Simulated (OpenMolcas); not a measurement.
# A workflow on AlBH2OF2 (SMILES O[B](F)[AlH][F]), part 2 of 3

OpenMolcas 26.06. The steps go on from the part before.

## (5) An energy scan at SC-NEVPT2(2,2)/ANO-RCC-VDZP (DKH2, RICD fitting, pt2 variant SC-NEVPT2) (run 4)

Contents of step4.inp:

```
* AlBF2H2O NEVPT2
>>> COPY $CurrDir/step2.RasOrb $Project.RasOrb
>>> ForEach K in (1, 2, 3, 4, 5, 6, 7, 8, 9)
&GATEWAY
Coord=$CurrDir/point$K.xyz
Basis=ANO-RCC-VDZP
Group=NoSym
RICD
&SEWARD
&RASSCF
FileOrb=$Project.RasOrb
Spin=1
Nactel=2 0 0
Inactive=22
Ras2=2
OrbListing=Nothing
OrbAppear=Compact
&CASPT2
SC-NEVPT2
Frozen=9
>>> EndDo
```

Run with:

```console
$ export MOLCAS_MEM=1860
$ pymolcas step4.inp > step4.log
```

Standard output:

```text
--- Start Module: gateway ---

                                              &GATEWAY

                       available to each process: 1.9 GB of memory, 1 thread

++    Symmetry information:
      ---------------------

                    Character Table for C1

                             E
                    a        1  x, y, xy, Rz, z, xz, Ry, yz, Rx, I
--

++    Basis set information:
      ----------------------

      Basis set label: O.ANO-RCC...3S2P1D.

      Electronic valence basis set:
      ------------------
      Associated Effective Charge   8.000000 au
      Associated Actual Charge      8.000000 au
      Nuclear Model: Point charge

      Shell  nPrim  nBasis  Cartesian Spherical Contaminant
         s      14       3        X
         p       9       2        X
         d       4       1                 X

      Basis set label: B.ANO-RCC...3S2P1D.

      Electronic valence basis set:
      ------------------
      Associated Effective Charge   5.000000 au
      Associated Actual Charge      5.000000 au
      Nuclear Model: Point charge

      Shell  nPrim  nBasis  Cartesian Spherical Contaminant
         s      14       3        X
         p       9       2        X
         d       5       1                 X

      Basis set label: F.ANO-RCC...3S2P1D.

      Electronic valence basis set:
      ------------------
      Associated Effective Charge   9.000000 au
      Associated Actual Charge      9.000000 au
      Nuclear Model: Point charge

      Shell  nPrim  nBasis  Cartesian Spherical Contaminant
         s      14       3        X
         p       9       2        X
         d       4       1                 X

      Basis set label: AL.ANO-RCC...4S3P1D.

      Electronic valence basis set:
      ------------------
      Associated Effective Charge  13.000000 au
      Associated Actual Charge     13.000000 au
      Nuclear Model: Point charge

      Shell  nPrim  nBasis  Cartesian Spherical Contaminant
         s      17       4        X
         p      12       3        X
         d       5       1                 X

      Basis set label: F.ANO-RCC...3S2P1D.

      Electronic valence basis set:
      ------------------
      Associated Effective Charge   9.000000 au
      Associated Actual Charge      9.000000 au
      Nuclear Model: Point charge

      Shell  nPrim  nBasis  Cartesian Spherical Contaminant
         s      14       3        X
         p       9       2        X
         d       4       1                 X

      Basis set label: H.ANO-RCC...2S1P.

      Electronic valence basis set:
      ------------------
      Associated Effective Charge   1.000000 au
      Associated Actual Charge      1.000000 au
      Nuclear Model: Point charge

      Shell  nPrim  nBasis  Cartesian Spherical Contaminant
         s       8       2        X
         p       4       1        X
--

++    Molecular structure info:
      -------------------------

                    ************************************************
                    **** Cartesian Coordinates / bohr, angstrom ****
                    ************************************************

     Center  Label                x              y              z                     x              y              z
        1      O1               0.997713      -0.531039       3.319463              0.527967      -0.281014       1.756584
        2      B2               1.091254      -1.493099       0.957494              0.577467      -0.790114       0.506684
        3      F3               2.212491      -3.448372       0.745497              1.170800      -1.824800       0.394500
        4      AL4             -0.653530       0.353541      -2.219514             -0.345833       0.187086      -1.174516
        5      F5              -2.054195       3.020890      -1.342114             -1.087033       1.598586      -0.710216
        6      H6               0.086487       1.035166       3.425287              0.045767       0.547786       1.812584
        7      H7              -0.820015      -0.364177      -5.113062             -0.433933      -0.192714      -2.705716

                    ***************************************
                    *    InterNuclear Distances / bohr    *
                    ***************************************

               1 O1            2 B2            3 F3            4 AL4           5 F5            6 H6
    1 O1       0.000000
    2 B2       2.552098        0.000000
    3 F3       4.075760        2.263892        0.000000
    4 AL4      5.847165        4.067890        5.608913        0.000000
    5 F5       6.607620        5.963065        8.025838        3.137904        0.000000
    6 H6       1.815084        3.673103        5.639440        5.733761        5.590504        0.000000
    7 H7       8.627830        6.463673        7.282243        2.985877        5.215547        8.699616

               7 H7
    7 H7       0.000000

                    *******************************************
                    *    InterNuclear Distances / angstrom    *
                    *******************************************

[... 160 lines left out ...]
                                         RASSCF iterations: Energy and convergence statistics
[... 22 lines left out ...]
      conf/sym  11     Coeff  Weight
[... 24 lines left out ...]
      Final state energy(ies):
[... 91 lines left out ...]
      Spin density orbitals for root   1 are written to the SPDORB.1 file
[... 93 lines left out ...]
      Reference energy:        -542.4622041567
[... 16 lines left out ...]
      Total energy:            -543.1536927948
[... 327 lines left out ...]
      Convergence after 15 iterations
[... 16 lines left out ...]
      Natural orbitals and occupation numbers for root  1
[... 23 lines left out ...]
::    RASSCF root number  1 Total energy:   -542.48286645
[... 100 lines left out ...]
 ###    WARNING: User changed nr of frozen orbitals.                         ###
[... 84 lines left out ...]
      Total energy:            -543.1770176847
[... 15 lines left out ...]
      Reference weight:           0.83756
[... 333 lines left out ...]
      Note: transformation to natural orbitals
[... 12 lines left out ...]
      *                                                    Final results                                                     *
[... 20 lines left out ...]
      Von Neumann Entropy (Root   1) =  0.07495
[... 145 lines left out ...]
      Imaginary shift                            0.00
[... 40 lines left out ...]
      Reference weight:           0.83502
[... 27 lines left out ...]
::    SC-NEVPT2 Root  1     Total energy:   -543.17020556
[... 315 lines left out ...]
      printout of CI-coefficients larger than  0.05 for root  1
[... 12 lines left out ...]
++    Final optimization conditions:
[... 46 lines left out ...]
      Dipole Moment (debye):
[... 134 lines left out ...]
 Compute H0 matrices for state    1
[... 29 lines left out ...]
  FINAL SC-NEVPT2 RESULT:
[... 246 lines left out ...]
      Nuclear repulsion energy =  177.13091456
[... 90 lines left out ...]
      energy=    -542.391395
[... 15 lines left out ...]
      RASSCF energy for state  1                   -542.39139525
[... 101 lines left out ...]
      Natural orbitals for root   1 are written to the RASORB.1 file
[... 92 lines left out ...]
  FINAL PC-NEVPT2 RESULT:
[... 15 lines left out ...]
      Reference energy:        -542.3913952553
[... 313 lines left out ...]
                                         RASSCF iterations: Energy and convergence statistics
[... 22 lines left out ...]
      conf/sym  11     Coeff  Weight
[... 24 lines left out ...]
      Final state energy(ies):
[... 92 lines left out ...]
      Spin density orbitals for root   1 are written to the SPDORB.1 file
[... 93 lines left out ...]
      Reference energy:        -542.3391303854
[... 16 lines left out ...]
      Total energy:            -543.0323032092
[... 320 lines left out ...]
      Convergence after 24 iterations
[... 16 lines left out ...]
      Natural orbitals and occupation numbers for root  1
[... 23 lines left out ...]
::    RASSCF root number  1 Total energy:   -542.29577103
[... 101 lines left out ...]
 ###    WARNING: User changed nr of frozen orbitals.                         ###
[... 84 lines left out ...]
      Total energy:            -542.9762545449
[... 15 lines left out ...]
      Reference weight:           0.83149
[... 326 lines left out ...]
      Note: transformation to natural orbitals
[... 12 lines left out ...]
      *                                                    Final results                                                     *
[... 20 lines left out ...]
      Von Neumann Entropy (Root   1) =  0.86927
[... 146 lines left out ...]
      Imaginary shift                            0.00
[... 40 lines left out ...]
      Reference weight:           0.83766
[... 27 lines left out ...]
::    SC-NEVPT2 Root  1     Total energy:   -542.92815011
[... 315 lines left out ...]
      printout of CI-coefficients larger than  0.05 for root  1
[... 12 lines left out ...]
++    Final optimization conditions:
[... 46 lines left out ...]
      Dipole Moment (debye):
[... 11 lines left out ...]
      LoProp population analysis for root number:  1
      -----------------------------------------------

++    LoProp analysis:
      ----------------

++    Static properties:
      ------------------

      LoProp Charges per center

                   O1       B2       F3       AL4      F5       H6       H7
      Nuclear      8.0000   5.0000   9.0000  13.0000   9.0000   1.0000   1.0000
      Electronic  -8.5049  -4.9722  -9.0086 -12.1006  -9.6109  -0.6435  -1.1593

      Total       -0.5049   0.0278  -0.0086   0.8994  -0.6109   0.3565  -0.1593
--

      Natural Bond Order analysis for root number:  1

++    Natural Bond Order analysis
      ---------------------------
      Based on LoProp computed density
      -------------------------------------------------------------------------------------
      Atom A       Atom B       Bond Order
        B2           AL4            0.794
      -------------------------------------------------------------------------------------
      NBO located      1.588 electrons involved in    1 bonds.
      NBO located      0.998 non-bonded electrons on atom O1
      NBO located      0.993 non-bonded electrons on atom B2
      NBO located      1.000 non-bonded electrons on atom F3
      NBO located      1.000 non-bonded electrons on atom F3
      NBO located      1.017 non-bonded electrons on atom F3
      NBO located      0.974 non-bonded electrons on atom AL4
      NBO located      1.001 non-bonded electrons on atom AL4
      NBO located      0.997 non-bonded electrons on atom AL4
      NBO located      1.000 non-bonded electrons on atom AL4
      NBO located      0.999 non-bonded electrons on atom AL4
      NBO located      1.000 non-bonded electrons on atom F5
      NBO located      0.998 non-bonded electrons on atom F5
      NBO located      1.009 non-bonded electrons on atom F5
      The remaining    9.969 electrons are to be considered as diffuse
--

--

      Average orbitals are written to the RASORB file
      Natural orbitals for root   1 are written to the RASORB.1 file
      Spin density orbitals for root   1 are written to the SPDORB.1 file

--- Stop Module: rasscf /rc=_RC_ALL_IS_WELL_ ---
--- Module rasscf spent 2 seconds ---

--- Start Module: caspt2 ---

                                              &CASPT2

                       available to each process: 1.9 GB of memory, 1 thread

 ###############################################################################
 ###    WARNING: User changed nr of frozen orbitals.                         ###
 ###############################################################################

++    Wave function specifications:
      -----------------------------

      Number of closed shell electrons          26
      Number of electrons in active shells       2
      Max number of holes in RAS1 space          0
      Max number of electrons in RAS3 space      0
      Number of inactive orbitals               13
      Number of active orbitals                  2
      Number of secondary orbitals              60
      Spin quantum number                      0.0
      State symmetry                             1
      Number of CSFs                             3
      Number of CASSCF root(s) available         1
      NEVPT2 state passed to geometry opt.       1
      A file JOBMIX will be created
      This is a CASSCF or RASSCF reference function
--

++    Orbital specifications:
      -----------------------

      Symmetry species                           1
                                                 a
      Frozen orbitals                            9
      Inactive orbitals                         13
      Active orbitals                            2
      Secondary orbitals                        60
      Deleted orbitals                           0
      Number of basis functions                 84
--

++    NEVPT2 specifications:
      ----------------------

      Type of calculation                        SS-NEVPT2
      Internal contraction for energies          partially and strongly contracted
                                                 (PC-NEVPT2 and SC-NEVPT2)
      Denominator threshold for SC-NEVPT2        1.00E-09
      Fock operator                              state-specific
      0th-order Hamiltonian                      DYALL
      IPEA shift                                 0.00
      Real shift                                 0.00
      Imaginary shift                            0.00
      The input orbitals will be transformed to quasi-canonical
--

--------------------------------------------------------------------------------
 Estimated memory requirements:
  POLY3 :                   250070
  RHS:                      605560
  SIGMA :                   583060
  PRPCTL:                        0
 Available workspace:    232485918

++ NEVPT2 computation for group   1

********************************************************************************
 Multi-State initialization phase begins for group   1
--------------------------------------------------------------------------------
********************************************************************************
 Compute H0 matrices for state    1
--------------------------------------------------------------------------------
--------------------------------------------------------------------------------
 H0 matrices have been computed.

********************************************************************************
  NEVPT2 EQUATION SOLUTION
--------------------------------------------------------------------------------

  Total nr of NEVPT2 parameters:
   Before reduction:      432905
   After  reduction:      423657

 Variance of |WF0>:       2.8202819563
-----------------------------------------------------------------------------------------------------------------------------

  FINAL PC-NEVPT2 RESULT:

      Reference energy:        -542.2616512934
      E2 (Non-variational):      -0.6507002789
      E2 (Variational):          -0.6507002789
      Total energy:            -542.9123515722
      Residual norm:              0.0000000000
      Reference weight:           0.84008

      Contributions to the PC-NEVPT2 correlation energy
      Active & Virtual Only:         -0.0000659691
      One Inactive Excited:          -0.0675645333
      Two Inactive Excited:          -0.5830697764

  FINAL SC-NEVPT2 RESULT:

      Reference energy:        -542.2616512934
      E2 (Non-variational):      -0.6506553008
      E2 (Variational):          -0.6506553008
      Total energy:            -542.9123065942
      Residual norm:              0.0000000000
      Reference weight:           0.84014

      Contributions to the SC-NEVPT2 correlation energy
      Active & Virtual only:         -0.0000660196
      One Inactive Excited:          -0.0675202819
      Two Inactive Excited:          -0.5830689994

   (Skip denominator check etc. with SC-NEVPT2 wavefunction)

   (Skipping property calculation,
    use PROP keyword to activate)
--

  Total SC-NEVPT2 energies:
::    SC-NEVPT2 Root  1     Total energy:   -542.91230659

  A NEW JOBIPH FILE NAMED 'JOBMIX' IS PREPARED.
********************************************************************************
--- Stop Module: caspt2 /rc=_RC_ALL_IS_WELL_ ---

>>> END FOREACH

.##################.
.# Happy landing! #.
.##################.

    Timing: Wall=48.93 User=44.81 System=3.90
```

Wall time 50 s (1 thread of Intel Xeon 6975P-C (Granite Rapids), shared host); peak memory 0.082 GiB.

The scan, from its lowest point:

```
F3–B2 (Å)  energy (kJ/mol)
    1.198             61.0
    1.331              0.0
    1.464             17.6
    1.663            100.1
    1.929            232.0
    2.262            379.7
    2.661            527.9
    3.193            653.1
    3.992            694.7
```

(Part 2 of 3 ends here.)
